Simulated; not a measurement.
# C on a two-dimensional sheet of InP of the honeycomb type: a line through an energy map

One line of a two-coordinate grid on C on a two-dimensional sheet of InP of the honeycomb type (2 atoms of substrate and one adsorbate in a 1 × 1 cell): height of C3 above the plane of In1 is varied, at position of C3 along the long diagonal of the hexagonal surface cell, from above In1 = 5.66 Å.

Computed with an electronic-structure code (DFT PBE+D3(BJ), scalar-relativistic, plane waves, PAW, unless a step's input says otherwise).

21 further runs of the same task are left out: 21 set aside as unsound or not needed. Runs told in other sessions of the task aren't counted.

**1. The starting structure**

It takes space group Cm (No. 8, monoclinic). Conventional cell: a = 7.279 Å, b = 4.203 Å, c = 17.504 Å, α = 90.00°, β = 90.00°, γ = 90.00°. In (site symmetry m) has 1 C at 1.91 Å and 3 P at 2.48 Å in its first shell of neighbours. Around P (site symmetry m) lie 3 In at 2.48 Å. Around C (site symmetry m) lie 1 In at 1.91 Å.

Coordinates:

```xyz
3
Lattice="4.2028 0.0000 0.0000 -2.1014 3.6397 0.0000 0.0000 0.0000 17.5042" Properties=species:S:1:pos:R:3 pbc="T T T"
In    0.0000    2.4265    4.5042
P     2.1014    1.2132    4.0000
C     4.9032   -0.4044    5.5242
```

This is the geometry of the first run shown, built on a cell relaxed beforehand with the same method.

**2. Plan of the line**

Atoms count from 1 in the order of the input.

C is moved along a line over the surface and along the normal, above a rigid substrate.

The axes are (1) position of C3 along the long diagonal of the hexagonal surface cell, from above In1: 9 values from 0.00 to 6.47 Å, periodic; (2) height of C3 above the plane of In1: 8 values from −0.30 to 3.93 Å.

Nothing else is relaxed. Points are written as (first, second).

**3. The run at (5.66 Å, 1.02 Å)**

A dipole layer in the vacuum cancels the field that periodic copies would set up if the slab's two faces differ.

Contents of input.yaml:

```yaml
crystal:
  lattice:
    - [4.2027850595, 0.0, 0.0]
    - [-2.1013925297, 3.6397186282, 0.0]
    - [0.0, 0.0, 17.5042367969]
  atoms:
    - { symbol: In, position: [0.3333333333, 0.6666666667, 0.2573226613] }
    - { symbol: P, position: [0.6666666667, 0.3333333333, 0.2285161042] }
    - { symbol: C, position: [1.1111111111, -0.1111111111, 0.3155942679], spin: 2.0 }
basis:
  ecutwfc: 420
kpoints:
  mp_grid: { grid: [9, 9, 1] }
hamiltonian:
  xc: pbe
  pseudopotentials: { kind: paw, paw: { folder: soft_1 } }
  dispersion: d3bj
scf:
  occupations: { method: gaussian, width: 0.05 }
output:
  forces: true
  eigenvalues: true
  populations: true
magnetization:
  spin_polarized: true
efield:
  axis: 3
  dipole_correction: true
  ramp_width: 0.04
```

Command:

```bash
> dft run input.yaml --threads 1 --pin off --max-ram 3072MiB --backend cpu --events-out ev --progress --plain --runs-dir out
```

Log (excerpt; [...] marks lines left out):

```text
Warning: RAYON_NUM_THREADS=1 ignored (pool sized by the plan → 1); use --threads N
[...]
Pseudopotentials: kind: paw
Pseudopotential: In, paw, valence charge 13, recommended cutoff 420 eV (normal), <dir>
Pseudopotential: P, paw, valence charge 5, recommended cutoff 420 eV (normal), <dir>
Pseudopotential: C, paw, valence charge 4, recommended cutoff 420 eV (normal), <dir>
Functional definition: PBE
[...]
Crystal: 3 atoms, lattice volume = 267.762 Å³
Basis set: ecut = 420 eV, 5165 PW (Γ), exchange–correlation on 60×60×240 points (8 copies of the dense FFT grid, shifted against one another)
Bands: 16, of which v1, the nominal top of the filled ones, is band 11 counted from 1 (10 counted from 0)
Symmetry: 2 space group operations
k-points: 25 of 81 (time reversal used)
[...]
Starting moments: Σ|m| = 2 μB on 1 of 3 sites
[...]
SCF iter   1: F=—  HF=-6598.282998 eV  |F-HF|=—  |Δ(HF+E_count)|=         —  Δρ=2.30e-2 (↑1.00e-2 ↓2.30e-2)  dr2=4.50e0  dr2_m=2.81e-1  M=0.668 μB ∫|m|=1.320 μB  β_m=0.30  ethr=3.10e-3  p=0.000 e·Å  D=1.77e-7 V/Å  ΔV_dip=-0.00 eV  dr2_dipole=3.01e-1  V_vac-E_F(+/−)=6.45/6.45 eV  ⟨swp⟩=9.5 [...]
spin=Collinear: Resta preconditioning applied to the charge; magnetization (m = ρ↑ − ρ↓) channel mixes plain (no charge-response kernel on spin).
[...]
spin-set hold released at iteration 10 (site moments contracting): the magnetisation degrees of freedom join the quasi-Newton model from the next iteration; the mixer history was flushed
[...]
this state was not tested for a lower state beside it, because the mixer in use, unlike msr1, does not test its closes by its own steps (another_mixer; see scf.mixing.algorithm and scf.lower_state_search)
SCF converged after 31 iterations
Magnetization: 0.0232 μB (11.0116 up, 10.9884 down)
Absolute magnetization: 0.0597 μB (∫|ρ↑−ρ↓|, with the PAW one-centre terms)
Spin contamination: 0.0019 ħ² per cell (⟨S²⟩ above its minimum at these occupations)
Per-site moments (μB) at R_I (Å): [(2.408679460717014e-5, 0.7888570811286056), (-0.00843761343391259, 1.0223057912757074), (0.020640677194909328, 0.7888570811286056)]
Free energy (F): -6598.067583 eV
[...]
E sigma→0 (E₀):  -6598.066575 eV
Entropy (-TS):   -0.002017 eV (-0.672 meV/atom)
Fermi energy:    -2.740124 eV
Dipole field:    D = -0.059380 V/Å  (p = -0.087867 e·Å, saw-weighted, corrected)
Work function:   Φ+ = 5.9588 eV   Φ− = 4.9194 eV
Levels:          The Fermi level and band energies are counted from a zero that moves with the ramp; work functions are not
[...]
--- Forces (eV/Å), atoms counted from 1 ---
  atom   1  In     4.97917610    -2.87472866    -1.11210710
  atom   2  P     -1.64016348     0.94694883    -0.48843953
  atom   3  C     -3.33901168     1.92777929     1.60054724
[...]
--- Band table (eV; the first three rows and the last of 50) ---
  k-point 0 ↑: bands = ["-17.9431", "-17.2659", "-17.2356", "-17.0846", "-16.9986", "-14.4903", "-10.3897", "-4.8406", "-4.5021", "-3.7186", "-3.0704", "-2.2306", "-1.2639", "-1.2040", "1.6992", "1.7300"]
[...]
--- Löwdin populations: 3 sites ---
  site symbol       q [e]    m [muB]
     0     In     12.4551     0.0008
     1      P      5.0127    -0.0168
     2      C      4.3843     0.0386
  spilling = 0.006723 (of n_electrons = 22.000000)
```

It took 82 s on 1 thread of Arm Neoverse V1, shared host; peak memory 0.52 GiB.

From the log: work function 5.96 eV (top face), 4.92 eV (bottom face); dipole along +c -0.088 e·Å per cell.

**4. Grid point (5.66 Å, 1.67 Å)**

Edit input.yaml of step 3 so:

```diff
@@ -8,3 +8,3 @@
     - { symbol: P, position: [0.6666666667, 0.3333333333, 0.2285161042] }
-    - { symbol: C, position: [1.1111111111, -0.1111111111, 0.3155942679], spin: 2.0 }
+    - { symbol: C, position: [1.1111111111, -0.1111111111, 0.3527281348], spin: 2.0 }
 basis:
```

Command:

```bash
> dft run input.yaml --threads 1 --pin off --max-ram 3072MiB --backend cpu --events-out ev --progress --plain --runs-dir out
```

Log (excerpt; [...] marks lines left out):

```text
Warning: RAYON_NUM_THREADS=1 ignored (pool sized by the plan → 1); use --threads N
[...]
Pseudopotentials: kind: paw
Pseudopotential: In, paw, valence charge 13, recommended cutoff 420 eV (normal), <dir>
Pseudopotential: P, paw, valence charge 5, recommended cutoff 420 eV (normal), <dir>
Pseudopotential: C, paw, valence charge 4, recommended cutoff 420 eV (normal), <dir>
Functional definition: PBE
[...]
Crystal: 3 atoms, lattice volume = 267.762 Å³
Basis set: ecut = 420 eV, 5165 PW (Γ), exchange–correlation on 60×60×240 points (8 copies of the dense FFT grid, shifted against one another)
Bands: 16, of which v1, the nominal top of the filled ones, is band 11 counted from 1 (10 counted from 0)
Symmetry: 2 space group operations
k-points: 25 of 81 (time reversal used)
[...]
Starting moments: Σ|m| = 2 μB on 1 of 3 sites
[...]
E sigma→0 (E₀):  -6597.987412 eV
Entropy (-TS):   -0.003519 eV (-1.173 meV/atom)
Fermi energy:    -2.544086 eV
Dipole field:    D = -0.070230 V/Å  (p = -0.103923 e·Å, saw-weighted, corrected)
Work function:   Φ+ = 5.9030 eV   Φ− = 4.6737 eV
Levels:          The Fermi level and band energies are counted from a zero that moves with the ramp; work functions are not
[...]
--- Forces (eV/Å), atoms counted from 1 ---
  atom   1  In     0.38750150    -0.22372409     0.64231997
  atom   2  P     -0.33128491     0.19126743    -0.27355092
  atom   3  C     -0.05620815     0.03245179    -0.36874523
[...]
--- Band table (eV; the first three rows and the last of 50) ---
  k-point 0 ↑: bands = ["-17.1965", "-17.1726", "-17.1302", "-17.0074", "-16.9526", "-14.0477", "-11.4985", "-4.9537", "-4.0164", "-3.9118", "-2.9770", "-2.8652", "-2.2642", "-1.4952", "1.5589", "1.6415"]
[...]
--- Löwdin populations: 3 sites ---
  site symbol       q [e]    m [muB]
     0     In     12.5413     0.0577
     1      P      5.1428    -0.0300
     2      C      4.2126     1.7043
  spilling = 0.004693 (of n_electrons = 22.000000)
```

It took 39 s on 1 thread of Arm Neoverse V1, shared host; peak memory 0.52 GiB.

This gives work function 5.90 eV (top face), 4.67 eV (bottom face); dipole along +c -0.104 e·Å per cell.

**5. The same system, input altered**

Edit input.yaml of step 4 so:

```diff
@@ -12,3 +12,3 @@
 kpoints:
-  mp_grid: { grid: [9, 9, 1] }
+  mp_grid: { grid: [9, 8, 2] }
 hamiltonian:
@@ -19,2 +19,3 @@
   occupations: { method: gaussian, width: 0.05 }
+  max_iter: 80
 output:
@@ -22,3 +23,2 @@
   eigenvalues: true
-  populations: true
 magnetization:
```

Command:

```bash
> dft run input.yaml --threads 1 --pin off --max-ram 3072MiB --backend cpu --events-out ev --progress --plain --runs-dir out
```

Log (excerpt; [...] marks lines left out):

```text
Warning: crystal.symmetry: narrowed to the stabiliser of the k-point mesh — unitary ops 2 → 1; excluded 1 operation that carries a point of the 9×8×2 mesh (shift [0, 0, 0]) off the mesh (the run samples exactly the mesh kpoints.mp_grid names, as under crystal.symmetry.detect: false, and [...]
Warning: RAYON_NUM_THREADS=1 ignored (pool sized by the plan → 1); use --threads N
[...]
Pseudopotentials: kind: paw
Pseudopotential: In, paw, valence charge 13, recommended cutoff 420 eV (normal), <dir>
Pseudopotential: P, paw, valence charge 5, recommended cutoff 420 eV (normal), <dir>
Pseudopotential: C, paw, valence charge 4, recommended cutoff 420 eV (normal), <dir>
Functional definition: PBE
[...]
Crystal: 3 atoms, lattice volume = 267.762 Å³
Basis set: ecut = 420 eV, 5165 PW (Γ), exchange–correlation on 60×60×240 points (8 copies of the dense FFT grid, shifted against one another)
Bands: 16, of which v1, the nominal top of the filled ones, is band 11 counted from 1 (10 counted from 0)
Symmetry: 1 space group operations
[...]
Magnetization: 1.7402 μB (11.8701 up, 10.1299 down)
Absolute magnetization: 1.9426 μB (∫|ρ↑−ρ↓|, with the PAW one-centre terms)
Spin contamination: 0.0815 ħ² per cell (⟨S²⟩ above its minimum at these occupations)
Per-site moments (μB) at R_I (Å): [(0.03130584097018077, 0.9590691827674488), (-0.010716733674748805, 1.0223057912757074), (1.1624123703811833, 0.9590691827674488)]
Free energy (F): -6597.988323 eV
[...]
E sigma→0 (E₀):  -6597.986521 eV
Entropy (-TS):   -0.003604 eV (-1.201 meV/atom)
Fermi energy:    -2.548308 eV
Dipole field:    D = -0.070592 V/Å  (p = -0.104458 e·Å, saw-weighted, corrected)
Work function:   Φ+ = 5.9099 eV   Φ− = 4.6742 eV
Levels:          The Fermi level and band energies are counted from a zero that moves with the ramp; work functions are not
[...]
--- Forces (eV/Å), atoms counted from 1 ---
  atom   1  In     0.39548488    -0.22381883     0.64818374
  atom   2  P     -0.34449992     0.19459031    -0.28078497
  atom   3  C     -0.05098753     0.02922832    -0.36739024
[...]
--- Band table (eV; the first three rows and the last of 148) ---
  k-point 0 ↑: bands = ["-17.1969", "-17.1729", "-17.1306", "-17.0077", "-16.9532", "-14.0453", "-11.4963", "-4.9511", "-4.0157", "-3.9095", "-2.9740", "-2.8607", "-2.2643", "-1.4932", "1.5599", "1.6424"]
[...]
```

Run time: 99 s. Hardware: 1 thread of Arm Neoverse V1, shared host; peak memory 0.81 GiB.

(Part 1 of 2 ends here.)
